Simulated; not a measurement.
# Cu3Pt: a closer look at a trial structure, part 4 of 4

The task, for Cu3Pt: compute bands, density of states and charges, tighten the relaxation, test it by its phonons and get its elastic tensor.

DFT PBE, scalar-relativistic, plane waves, PAW.

## Step 8: Strained cells: the elastic tensor

File input.yaml:

```yaml
crystal:
  lattice:
    - [3.7278704269, 0.0, 0.0]
    - [0.0, 3.7278704269, 0.0]
    - [0.0, 0.0, 3.7278704269]
  atoms:
    - { symbol: Cu, position: [0.0, 0.5, 0.5] }
    - { symbol: Cu, position: [0.5, 0.0, 0.5] }
    - { symbol: Cu, position: [0.5, 0.5, 0.0] }
    - { symbol: Pt, position: [0.0, 0.0, 0.0] }
basis:
  ecutwfc: 420
kpoints:
  mp_grid: { grid: [12, 12, 12] }
hamiltonian:
  xc: pbe
scf:
  occupations: { method: fermi_dirac, width: 0.15 }
output:
  forces: true
  stress: true
  eigenvalues: true
elastic:
  mode: relaxed_ion
  amplitude: 0.005
  stencil: two_point
```

Run with:

```bash
> dft run input.yaml --threads 1 --pin off --max-ram 2560MiB --backend cpu --events-out ev --progress --plain --runs-dir out
```

The program printed:

```text
Warning: RAYON_NUM_THREADS=1 ignored (pool sized by the plan → 1); use --threads N
band count auto-derived: 47 (N_el = 75.0; filled up to band 38; 45 by the electrons, moments and atoms)
Engine: dft, aarch64-unknown-linux-gnu
Pseudopotentials: kind: paw
Pseudopotential: Cu, paw, valence charge 19, recommended cutoff 420 eV (normal), Cu.paw
Pseudopotential: Pt, paw, valence charge 18, recommended cutoff 420 eV (normal), Pt.paw
Functional definition: PBE
  parameter kappa = 0.804
  parameter beta = 0.06672455060314922
  exchange = pbe_x(kappa = kappa, mu = beta*pi^2/3)
  correlation = pbe_c(beta = beta)
Crystal: 4 atoms, lattice volume = 51.806 Å³
Basis set: ecut = 420 eV, 1021 PW (Γ), exchange–correlation on 54×54×54 points (8 copies of the dense FFT grid, shifted against one another)
Bands: 47, of which v1, the nominal top of the filled ones, is band 38 counted from 1 (37 counted from 0)
Symmetry: 48 space group operations
Space group: Pm-3m (ITA 221), of the structure as read, at distance tolerance 3.7e-5 Å
k-points: 84 of 1728
Non-local potential: Cu, projectors of the file, l = 0: 3, l = 1: 2, l = 2: 3, l = 3: 1
Non-local potential: Pt, projectors of the file, l = 0: 3, l = 1: 2, l = 2: 2, l = 3: 1
PAW form: soft (Blöchl's): semilocal exchange-correlation on the pseudo side does not see the compensation charge
PAW one-centre angular grid: Cu, 590 points (default); XC on 64 Gauss nodes
PAW one-centre angular grid: Pt, 590 points (default); XC on 64 Gauss nodes
Initial density: superposition of atomic densities (neutral atoms: chi_scale 0, normalization atom), corrected by the library's trained network
Initial wavefunctions: pseudopotential atomic-orbital guess
Functional: x = pbe(κ = 0.804, μ = 0.2195149727645171), c = pbe(β = 0.06672455060314922)
SCF iter   1: F=—  HF=-32399.144833 eV  |F-HF|=—  |Δ(HF+E_count)|=         —  Δρ=2.65e-3  dr2=1.95e-3  ethr=1.77e-3  ⟨swp⟩=5.3  Hψ=13008  notcnv=0  defer=72
preconditioner: auto → Kerker (q_TF=auto, 2.902 Å⁻¹)  [metal: Δε(μ)=0.088 eV  Ē_g=11.033 eV  σ=0.150 eV  W_gap=0.14  n_scr=18 (ndim 8)  ℏωp=33.8 eV  f_vac=0.000  D(μ)=1.66/eV (n_scr^D=18)]
SCF iter   2: F=—  HF=-32399.145767 eV  |F-HF|=—  |Δ(HF+E_count)|=   9.34e-4  Δρ=9.34e-4  dr2=2.20e-4  ethr=2.61e-6  ⟨swp⟩=2.8  Hψ=8901  notcnv=0  defer=73
SCF iter   3: F=—  HF=-32399.145866 eV  |F-HF|=—  |Δ(HF+E_count)|=   9.94e-5  Δρ=5.86e-4  dr2=1.26e-4  ethr=2.94e-7  ⟨swp⟩=2.0  Hψ=5827  notcnv=0  defer=73
SCF iter   4: F=—  HF=-32399.145872 eV  |F-HF|=—  |Δ(HF+E_count)|=   5.17e-6  Δρ=1.17e-4  dr2=6.61e-6  ethr=1.68e-7  ⟨swp⟩=2.5  Hψ=5087  notcnv=0  defer=73
SCF iter   5: F=—  HF=-32399.145856 eV  |F-HF|=—  |Δ(HF+E_count)|=   1.56e-5  Δρ=5.24e-5  dr2=1.48e-6  ethr=8.81e-9  ⟨swp⟩=2.0  Hψ=5335  notcnv=0  defer=73
SCF iter   6: F=—  HF=-32399.145856 eV  |F-HF|=—  |Δ(HF+E_count)|=   6.32e-8  Δρ=1.23e-5  dr2=1.29e-7  ethr=1.97e-9  ⟨swp⟩=2.5  Hψ=5357  notcnv=0  defer=73
SCF iter   7: F=—  HF=-32399.145856 eV  |F-HF|=—  |Δ(HF+E_count)|=   1.80e-8  Δρ=4.10e-6  dr2=9.33e-9  ethr=1.73e-10  ⟨swp⟩=2.8  Hψ=6459  notcnv=0  defer=73
SCF iter   8: F=—  HF=-32399.145856 eV  |F-HF|=—  |Δ(HF+E_count)|=   1.38e-9  Δρ=1.29e-6  dr2=1.28e-9  ethr=1.24e-11  ⟨swp⟩=2.0  Hψ=5613  notcnv=0  defer=73
SCF iter   9: F=—  HF=-32399.145856 eV  |F-HF|=—  |Δ(HF+E_count)|=  2.26e-10  Δρ=5.50e-7  dr2=2.21e-10  ethr=1.70e-12  ⟨swp⟩=2.4  Hψ=6176  notcnv=0  defer=73
SCF iter  10: F=—  HF=-32399.145856 eV  |F-HF|=—  |Δ(HF+E_count)|=  5.46e-11  Δρ=1.05e-7  dr2=4.89e-12  ethr=2.94e-13 (applied; sched 1.00e-12)  ⟨swp⟩=2.0  Hψ=4991  notcnv=0  defer=83
SCF iter  11: F=—  HF=-32399.145856 eV  |F-HF|=—  |Δ(HF+E_count)|=  3.64e-12  Δρ=2.28e-8  dr2=2.07e-13  ethr=6.52e-15 (applied; sched 1.00e-12)  ⟨swp⟩=2.1  Hψ=5682  notcnv=0  defer=190
SCF iter  12: F=-32399.145856 eV  HF=-32399.145856 eV  |F-HF|=1.09e-11  |Δ(HF+E_count)|=  1.09e-11  Δρ=8.68e-9  dr2=2.43e-14  ethr=1.00e-12  ⟨swp⟩=7.6  Hψ=14500  notcnv=0
SCF 1 converged in 12 iterations: F = -32399.145856 eV  dr2 = 2.43e-14
Crystal: 4 atoms, lattice volume = 51.547 Å³
Symmetry: 16 space group operations
k-points: 196 of 1728
Initial density: handed on by an earlier stage of this run
Initial wavefunctions: those handed on with the density
iter 1 solved again at ethr=9.73e-7 eV; its pass at ethr=3.10e-3 eV (dr2=7.30e-4 eV) is discarded
SCF iter   1: F=—  HF=-32399.145149 eV  |F-HF|=—  |Δ(HF+E_count)|=         —  Δρ=1.36e-3  dr2=6.29e-4  ethr=9.73e-7  ⟨swp⟩=2.9  Hψ=37025  notcnv=0  defer=273
preconditioner: auto → Kerker (q_TF=auto, 2.904 Å⁻¹)  [metal: Δε(μ)=0.003 eV  Ē_g=11.088 eV  σ=0.150 eV  W_gap=0.00  n_scr=18 (ndim 8)  ℏωp=33.9 eV  f_vac=0.000  D(μ)=1.66/eV (n_scr^D=18)]
SCF iter   2: F=—  HF=-32399.145037 eV  |F-HF|=—  |Δ(HF+E_count)|=   1.12e-4  Δρ=3.93e-4  dr2=7.75e-5  ethr=8.38e-7  ⟨swp⟩=2.2  Hψ=11422  notcnv=0  defer=273
SCF iter   3: F=—  HF=-32399.144998 eV  |F-HF|=—  |Δ(HF+E_count)|=   3.96e-5  Δρ=2.53e-4  dr2=2.74e-5  ethr=1.03e-7  ⟨swp⟩=2.7  Hψ=14434  notcnv=0  defer=273
SCF iter   4: F=—  HF=-32399.144998 eV  |F-HF|=—  |Δ(HF+E_count)|=   6.32e-7  Δρ=6.05e-5  dr2=1.43e-6  ethr=3.66e-8  ⟨swp⟩=2.0  Hψ=11123  notcnv=0  defer=273
SCF iter   5: F=—  HF=-32399.144996 eV  |F-HF|=—  |Δ(HF+E_count)|=   1.86e-6  Δρ=1.50e-5  dr2=2.17e-7  ethr=1.91e-9  ⟨swp⟩=2.0  Hψ=12685  notcnv=0  defer=273
SCF iter   6: F=—  HF=-32399.144996 eV  |F-HF|=—  |Δ(HF+E_count)|=   3.37e-8  Δρ=7.09e-6  dr2=3.36e-8  ethr=2.89e-10  ⟨swp⟩=2.4  Hψ=12302  notcnv=0  defer=273
SCF iter   7: F=—  HF=-32399.144996 eV  |F-HF|=—  |Δ(HF+E_count)|=   3.14e-9  Δρ=5.52e-6  dr2=1.25e-8  ethr=4.48e-11  ⟨swp⟩=2.1  Hψ=13340  notcnv=0  defer=273
SCF iter   8: F=—  HF=-32399.144996 eV  |F-HF|=—  |Δ(HF+E_count)|=   3.04e-9  Δρ=1.08e-6  dr2=8.56e-10  ethr=1.66e-11  ⟨swp⟩=2.0  Hψ=11845  notcnv=0  defer=273
SCF iter   9: F=—  HF=-32399.144996 eV  |F-HF|=—  |Δ(HF+E_count)|=  1.78e-10  Δρ=2.85e-7  dr2=4.67e-11  ethr=1.14e-12  ⟨swp⟩=2.1  Hψ=12143  notcnv=0  defer=273
SCF iter  10: F=—  HF=-32399.144996 eV  |F-HF|=—  |Δ(HF+E_count)|=  3.64e-12  Δρ=8.45e-8  dr2=3.22e-12  ethr=6.23e-14 (applied; sched 1.00e-12)  ⟨swp⟩=2.5  Hψ=13960  notcnv=0  defer=462
SCF iter  11: F=—  HF=-32399.144996 eV  |F-HF|=—  |Δ(HF+E_count)|=  1.46e-11  Δρ=2.05e-8  dr2=1.71e-13  ethr=4.30e-15 (applied; sched 1.00e-12)  ⟨swp⟩=2.1  Hψ=12233  notcnv=0  defer=464
SCF iter  12: F=-32399.144996 eV  HF=-32399.144996 eV  |F-HF|=3.64e-12  |Δ(HF+E_count)|=  3.64e-12  Δρ=6.40e-9  dr2=1.45e-14  ethr=1.00e-12  ⟨swp⟩=4.0  Hψ=27427  notcnv=0
SCF 2 converged in 12 iterations: F = -32399.144996 eV  dr2 = 1.45e-14
Crystal: 4 atoms, lattice volume = 52.065 Å³
iter 1 solved again at ethr=3.70e-9 eV; its pass at ethr=3.10e-3 eV (dr2=2.78e-6 eV) is discarded
SCF iter   1: F=—  HF=-32399.144651 eV  |F-HF|=—  |Δ(HF+E_count)|=         —  Δρ=5.07e-4  dr2=2.78e-6  ethr=3.70e-9  ⟨swp⟩=2.1  Hψ=34996  notcnv=0  defer=265
preconditioner: auto → Kerker (q_TF=auto, 2.899 Å⁻¹)  [metal: Δε(μ)=0.067 eV  Ē_g=10.998 eV  σ=0.150 eV  W_gap=0.11  n_scr=18 (ndim 8)  ℏωp=33.7 eV  f_vac=0.000  D(μ)=1.66/eV (n_scr^D=18)]
SCF iter   2: F=—  HF=-32399.144911 eV  |F-HF|=—  |Δ(HF+E_count)|=   2.60e-4  Δρ=2.58e-4  dr2=7.26e-7  ethr=3.70e-9  ⟨swp⟩=1.0  Hψ=8752  notcnv=0  defer=265
SCF iter   3: F=—  HF=-32399.145007 eV  |F-HF|=—  |Δ(HF+E_count)|=   9.60e-5  Δρ=4.68e-6  dr2=6.12e-9  ethr=9.68e-10  ⟨swp⟩=1.0  Hψ=8752  notcnv=0  defer=265
SCF iter   4: F=—  HF=-32399.145007 eV  |F-HF|=—  |Δ(HF+E_count)|=  9.06e-10  Δρ=1.16e-6  dr2=6.80e-10  ethr=8.16e-12  ⟨swp⟩=2.0  Hψ=15613  notcnv=0  defer=265
SCF iter   5: F=—  HF=-32399.145007 eV  |F-HF|=—  |Δ(HF+E_count)|=    0.00e0  Δρ=5.00e-7  dr2=1.80e-10  ethr=9.07e-13 (applied; sched 1.00e-12)  ⟨swp⟩=1.0  Hψ=8752  notcnv=0  defer=266
SCF iter   6: F=—  HF=-32399.145007 eV  |F-HF|=—  |Δ(HF+E_count)|=  3.64e-11  Δρ=1.32e-7  dr2=1.40e-11  ethr=2.40e-13 (applied; sched 1.00e-12)  ⟨swp⟩=2.1  Hψ=11389  notcnv=0  defer=347
SCF iter   7: F=—  HF=-32399.145007 eV  |F-HF|=—  |Δ(HF+E_count)|=    0.00e0  Δρ=6.83e-8  dr2=2.29e-12  ethr=1.87e-14 (applied; sched 1.00e-12)  ⟨swp⟩=2.0  Hψ=12431  notcnv=0  defer=459
SCF iter   8: F=—  HF=-32399.145007 eV  |F-HF|=—  |Δ(HF+E_count)|=  3.64e-12  Δρ=4.20e-8  dr2=7.66e-13  ethr=3.05e-15 (applied; sched 1.00e-12)  ⟨swp⟩=2.0  Hψ=14937  notcnv=0  defer=460
SCF iter   9: F=-32399.145007 eV  HF=-32399.145007 eV  |F-HF|=3.64e-12  |Δ(HF+E_count)|=  1.09e-11  Δρ=9.45e-9  dr2=6.48e-14  ethr=1.00e-12  ⟨swp⟩=2.9  Hψ=30327  notcnv=0
SCF 3 converged in 9 iterations: F = -32399.145007 eV  dr2 = 6.48e-14
Symmetry: 8 space group operations
k-points: 301 of 1728
iter 1 solved again at ethr=6.81e-8 eV; its pass at ethr=3.10e-3 eV (dr2=5.11e-5 eV) is discarded
SCF iter   1: F=—  HF=-32399.145526 eV  |F-HF|=—  |Δ(HF+E_count)|=         —  Δρ=2.76e-4  dr2=9.58e-6  ethr=6.81e-8  ⟨swp⟩=3.0  Hψ=64503  notcnv=0  defer=223
preconditioner: auto → Kerker (q_TF=auto, 2.902 Å⁻¹)  [metal: Δε(μ)=0.011 eV  Ē_g=11.047 eV  σ=0.150 eV  W_gap=0.02  n_scr=18 (ndim 8)  ℏωp=33.8 eV  f_vac=0.000  D(μ)=1.65/eV (n_scr^D=18)]
SCF iter   2: F=—  HF=-32399.145511 eV  |F-HF|=—  |Δ(HF+E_count)|=   1.51e-5  Δρ=1.51e-4  dr2=3.31e-6  ethr=1.28e-8  ⟨swp⟩=1.0  Hψ=13422  notcnv=0  defer=223
SCF iter   3: F=—  HF=-32399.145511 eV  |F-HF|=—  |Δ(HF+E_count)|=   8.62e-7  Δρ=2.26e-5  dr2=1.82e-7  ethr=4.41e-9  ⟨swp⟩=1.0  Hψ=13421  notcnv=0  defer=223
SCF iter   4: F=—  HF=-32399.145511 eV  |F-HF|=—  |Δ(HF+E_count)|=   3.85e-8  Δρ=5.31e-6  dr2=1.29e-8  ethr=2.43e-10  ⟨swp⟩=1.1  Hψ=13444  notcnv=0  defer=223
SCF iter   5: F=—  HF=-32399.145511 eV  |F-HF|=—  |Δ(HF+E_count)|=   1.51e-9  Δρ=3.33e-6  dr2=3.52e-9  ethr=1.72e-11  ⟨swp⟩=2.0  Hψ=19520  notcnv=0  defer=223
SCF iter   6: F=—  HF=-32399.145511 eV  |F-HF|=—  |Δ(HF+E_count)|=  7.57e-10  Δρ=6.72e-7  dr2=1.34e-10  ethr=4.69e-12  ⟨swp⟩=2.1  Hψ=20284  notcnv=0  defer=223
SCF iter   7: F=—  HF=-32399.145511 eV  |F-HF|=—  |Δ(HF+E_count)|=  2.55e-11  Δρ=1.17e-7  dr2=6.62e-12  ethr=1.78e-13 (applied; sched 1.00e-12)  ⟨swp⟩=2.1  Hψ=20326  notcnv=0  defer=678
SCF iter   8: F=—  HF=-32399.145511 eV  |F-HF|=—  |Δ(HF+E_count)|=  1.09e-11  Δρ=2.85e-8  dr2=4.29e-13  ethr=8.83e-15 (applied; sched 1.00e-12)  ⟨swp⟩=2.5  Hψ=19759  notcnv=0  defer=726
SCF iter   9: F=-32399.145511 eV  HF=-32399.145511 eV  |F-HF|=3.64e-12  |Δ(HF+E_count)|=    0.00e0  Δρ=1.70e-8  dr2=8.47e-14  ethr=1.00e-12  ⟨swp⟩=4.0  Hψ=49133  notcnv=0
SCF 4 converged in 9 iterations: F = -32399.145511 eV  dr2 = 8.47e-14
iter 1 solved again at ethr=1.84e-9 eV; its pass at ethr=3.10e-3 eV (dr2=1.38e-6 eV) is discarded
SCF iter   1: F=—  HF=-32399.145346 eV  |F-HF|=—  |Δ(HF+E_count)|=         —  Δρ=3.55e-4  dr2=1.38e-6  ethr=1.84e-9  ⟨swp⟩=2.0  Hψ=52436  notcnv=0  defer=255
SCF iter   2: F=—  HF=-32399.145465 eV  |F-HF|=—  |Δ(HF+E_count)|=   1.20e-4  Δρ=1.81e-4  dr2=3.55e-7  ethr=1.83e-9  ⟨swp⟩=1.0  Hψ=13421  notcnv=0  defer=255
SCF iter   3: F=—  HF=-32399.145511 eV  |F-HF|=—  |Δ(HF+E_count)|=   4.63e-5  Δρ=2.98e-6  dr2=2.29e-9  ethr=4.74e-10  ⟨swp⟩=1.0  Hψ=13428  notcnv=0  defer=255
SCF iter   4: F=—  HF=-32399.145511 eV  |F-HF|=—  |Δ(HF+E_count)|=  7.64e-11  Δρ=5.88e-7  dr2=1.44e-10  ethr=3.06e-12  ⟨swp⟩=2.0  Hψ=24471  notcnv=0  defer=255
SCF iter   5: F=—  HF=-32399.145511 eV  |F-HF|=—  |Δ(HF+E_count)|=  4.37e-11  Δρ=2.54e-7  dr2=3.89e-11  ethr=1.92e-13 (applied; sched 1.00e-12)  ⟨swp⟩=1.0  Hψ=13424  notcnv=0  defer=576
SCF iter   6: F=—  HF=-32399.145511 eV  |F-HF|=—  |Δ(HF+E_count)|=  7.28e-12  Δρ=7.47e-8  dr2=4.60e-12  ethr=5.19e-14 (applied; sched 1.00e-12)  ⟨swp⟩=2.3  Hψ=18286  notcnv=0  defer=719
SCF iter   7: F=—  HF=-32399.145511 eV  |F-HF|=—  |Δ(HF+E_count)|=  7.28e-12  Δρ=2.72e-8  dr2=2.55e-13  ethr=6.13e-15 (applied; sched 1.00e-12)  ⟨swp⟩=2.3  Hψ=19387  notcnv=0  defer=725
SCF iter   8: F=-32399.145511 eV  HF=-32399.145511 eV  |F-HF|=3.64e-12  |Δ(HF+E_count)|=  3.64e-12  Δρ=5.44e-9  dr2=1.85e-14  ethr=1.00e-12  ⟨swp⟩=4.0  Hψ=44700  notcnv=0
SCF 5 converged in 8 iterations: F = -32399.145511 eV  dr2 = 1.85e-14
SCF converged after 12 iterations
Free energy (F): -32399.145856 eV
Harris-Foulkes:  -32399.145856 eV  (|F-HF|=1.09e-11)
Internal energy: -32399.015230 eV  (E = F + TS)
E sigma→0 (E₀):  -32399.080543 eV
Entropy (-TS):   -0.130626 eV (-32.656 meV/atom)
Fermi energy:    17.840719 eV
--- Per-component energies (eV) ---
  E_band       = -1213.065223
  E_kinetic    = 1537.148169
  E_local      = -13930.883471  (includes V_loc(G=0)·N_el)
  E_nonlocal   = 1372.717035
  E_hartree    = 6053.030558
  E_xc         = -530.066883
  E_vxc        = -649.014311  (∫ρ·V_xc dr)
  E_paw        = -14445.388698  (= ΣΔE_a)
  E_vpaw       = -1649.094512  (= ΣTr[D̂ρ^β])
  E_aug_tail   = 0.000757  (compensation charges beyond the density's cutoff)
  E_ewald      = -12455.572697
  E_smearing   = -0.130626  (= −TS)
  E_closure    = -0.000000  (closes the sum)
  Σ components = -32399.145856   (vs F -32399.145856, Δ=0.00e0)
--- Forces (eV/Å), atoms counted from 1 ---
  atom   1  Cu     0.00000000     0.00000000     0.00000000
  atom   2  Cu    -0.00000000    -0.00000000    -0.00000000
  atom   3  Cu    -0.00000000     0.00000000    -0.00000000
  atom   4  Pt    -0.00000000     0.00000000    -0.00000000
  max |Σ_I F_I| component: 6.39e-29 eV/Å
--- Stress (GPa, compression-positive) ---
       -0.001539       0.000000      -0.000000
       -0.000000      -0.001539       0.000000
        0.000000       0.000000      -0.001539
  P = ⅓ Tr σ = -0.0015 GPa (-0.015 kbar)
--- Band table (eV; the first three rows and the last of 84) ---
  k-point 0: bands = ["-94.3184", "-94.3097", "-94.3097", "-80.0700", "-51.7153", "-51.7153", "-51.7153", "-51.6848", "-51.6848", "-51.6848", "-51.6646", "-51.6646", "-51.6646", "-34.3012", "-34.3012", "-34.3012", "8.7029", "12.4914", "12.4914", "13.3381", "13.3381", "13.3381", "13.5604", "15.1907", "15.1907", "15.1907", "16.0616", "16.0616", "16.5004", "16.6385", "16.6385", "16.6385", "17.1435", "17.1435", "17.6850", "17.6850", "17.6850", "19.6836", "19.6836", "19.6836", "24.8451", "26.4971", "26.4971", "29.3578", "29.3578", "29.3578", "31.7280"]
  k-point 1: bands = ["-94.3182", "-94.3098", "-94.3096", "-80.0700", "-51.7148", "-51.7148", "-51.7144", "-51.6849", "-51.6849", "-51.6848", "-51.6655", "-51.6650", "-51.6650", "-34.3017", "-34.3012", "-34.3012", "8.7891", "12.5306", "12.5321", "13.3626", "13.3674", "13.3674", "13.5827", "15.1631", "15.2120", "15.2120", "16.0384", "16.0695", "16.4792", "16.5517", "16.5517", "16.6385", "17.0901", "17.1141", "17.4761", "17.4761", "17.6818", "19.2436", "20.0030", "20.0030", "25.0820", "26.4148", "26.8667", "29.2940", "29.3391", "29.3391", "31.2469"]
  k-point 2: bands = ["-94.3179", "-94.3101", "-94.3096", "-80.0700", "-51.7134", "-51.7134", "-51.7120", "-51.6853", "-51.6853", "-51.6849", "-51.6681", "-51.6660", "-51.6660", "-34.3031", "-34.3012", "-34.3012", "9.0441", "12.6260", "12.6483", "13.4336", "13.4550", "13.4550", "13.6501", "15.0831", "15.2755", "15.2755", "15.9708", "16.0914", "16.2853", "16.2853", "16.4136", "16.6387", "16.9208", "17.0345", "17.0994", "17.0994", "17.6733", "18.2978", "20.7245", "20.7245", "25.3790", "26.1932", "28.0134", "29.0505", "29.0505", "29.1502", "30.2361"]
  k-point 83: bands = ["-94.3126", "-94.3126", "-94.3126", "-80.0698", "-51.7306", "-51.7100", "-51.7100", "-51.7100", "-51.6674", "-51.6674", "-51.6673", "-51.6673", "-51.6673", "-34.3066", "-34.3066", "-34.3066", "12.3750", "12.3750", "12.3750", "13.0848", "14.8885", "14.8885", "15.1514", "15.1514", "15.1514", "15.2345", "15.2345", "15.2345", "16.5134", "16.5134", "16.5134", "17.0306", "17.0486", "17.0486", "17.0486", "17.2911", "17.2911", "17.4513", "17.4513", "17.4513", "21.4898", "23.1297", "23.1297", "23.1297", "36.5985", "36.5985", "36.5985"]
--- Elastic constants: 2 strain directions × 2 members + reference (group order 48) ---
  dense FFT box of the reference and of every strained cell: 27×27×27
  strains applied: 11, 23; error gains: componentwise 1.00 (the most a stress slope's error grows in a printed constant), spectral 1.73 (1 for all six strains in a standard setting)
  C = ∂σ_k/∂η_j (tension-positive GPa; Voigt order 11 22 33 23 13 12):
       212.437    146.471    146.471     -0.000     -0.000     -0.000
       146.471    212.437    146.471     -0.000     -0.000     -0.000
       146.471    146.471    212.437     -0.000     -0.000     -0.000
        -0.000      0.000      0.000     86.003     -0.000      0.000
         0.000      0.000     -0.000      0.000     86.003      0.000
         0.000     -0.000      0.000      0.000     -0.000     86.003
  reference stress σ⁰ (GPa):      0.002      0.002      0.002     -0.000      0.000      0.000
  C* (energy form; C + prestress term) asymmetry max|C*_kj − C*_jk| = 5.684e-14 GPa — a small one proves nothing (zero by symmetry where the batch's group is 432, −43m or m−3m); a large one is finite-difference/SCF noise where every solve meets its electron count
  moduli (Voigt/Reuss/Hill, GPa): K = 168.46/168.46/168.46   G = 64.79/52.34/58.57   E = 157.46   ν = 0.344
  mechanically stable: yes (min eigenvalue of sym C = 65.97 GPa)
  strain η (Voigt 11):  stress-route row diagonal C_11 = 212.44 GPa, energy-path curvature d²(F+E_count+ΔE)/dδ²/Ω₀ = 212.15 GPa
         δ    σ_11 (GPa)             F (eV)   n_scf  n_hpsi   n_pw
    -5.000e-3      -1.0745      -32399.1449965      12  193323   1024   relax 0 steps, max|allowed force component| 2.21e-29 eV/Å
     5.000e-3       1.0499      -32399.1450072       9  149327   1064   relax 0 steps, max|allowed force component| 2.31e-28 eV/Å
  strain η (Voigt 23):  stress-route row diagonal C_44 = 86.00 GPa, energy-path curvature d²(F+E_count+ΔE)/dδ²/Ω₀ = 85.68 GPa
         δ    σ_23 (GPa)             F (eV)   n_scf  n_hpsi   n_pw
    -5.000e-3      -0.4300      -32399.1455115       9  239002   1024   relax 0 steps, max|allowed force component| 7.57e-29 eV/Å
     5.000e-3       0.4300      -32399.1455115       8  204709   1024   relax 0 steps, max|allowed force component| 4.73e-30 eV/Å
```

It took 2.8 min on 1 thread of Arm Neoverse V1, shared host; peak memory 0.8 GiB.

Derived from the tensor and the density, 12.363 g/cm³, with v_l = √((B+4G/3)/ρ), v_t = √(G/ρ), v_m = [(2/v_t³+1/v_l³)/3]^(−1/3) and Θ = (ħ/k_B)·v_m·(6π²n/V)^(1/3):

| quantity | value |
| --- | --- |
| bulk modulus B | 168.5 GPa |
| shear modulus G | 58.6 GPa |
| B/G | 2.88 |
| universal anisotropy index | 1.19 |
| sound speeds v_l, v_t | 4466, 2177 m/s |
| Debye temperature Θ | 310 K |

Young's modulus by Cartesian direction:

```
direction  E (GPa)
(1, 0, 0)       93
(0, 1, 0)       93
(0, 0, 1)       93
(1, 1, 0)      164
(1, 0, 1)      164
(0, 1, 1)      164
(1, 1, 1)      220
```

## Step 9: Outcome

This closing draws on all 4 parts.

| quantity | value |
| --- | --- |
| gap | none (metal) |
| states at the Fermi level | 3.72 per eV per cell |
| Bader charges | Cu +0.21, Pt -0.63 e |
| highest frequency on the q mesh | 236 cm⁻¹ |
| zero-point energy | 27.9 meV/atom |
| S and C_V at 300 K | 4.27 and 2.86 k_B/atom |
| C11, C12, C44 (relaxed-ion) | 212, 146, 86 GPa |
| B, G, E (Hill) (relaxed-ion) | 168, 59, 157 GPa |
| Poisson ratio (relaxed-ion) | 0.34 |
| Debye temperature | 310 K |

What this shows: There is no gap at this level. Of the projected weight within 0.25 eV of the Fermi level, the largest part is Cu 3d (42 %) and Cu 4s (27 %). Bader charges reach 0.6 e, so charge transfer in this metal is moderate. No mode on the 2×2×2 mesh is imaginary. The q mesh is coarse, so values between its points are rough. At 300 K the heat capacity has reached 95 % of the Dulong–Petit value, so most modes are already excited. The tensor is positive definite (least eigenvalue 66 GPa), so the crystal resists every homogeneous strain. By Pugh's rule of thumb B/G = 2.88 (over 1.75) points to a ductile solid; Young's modulus ranges from about 93 to 220 GPa with direction. Spin-orbit coupling is left out, which matters for the bands of Pt. In a metal such response values depend on mesh and smearing, which were not converged here.
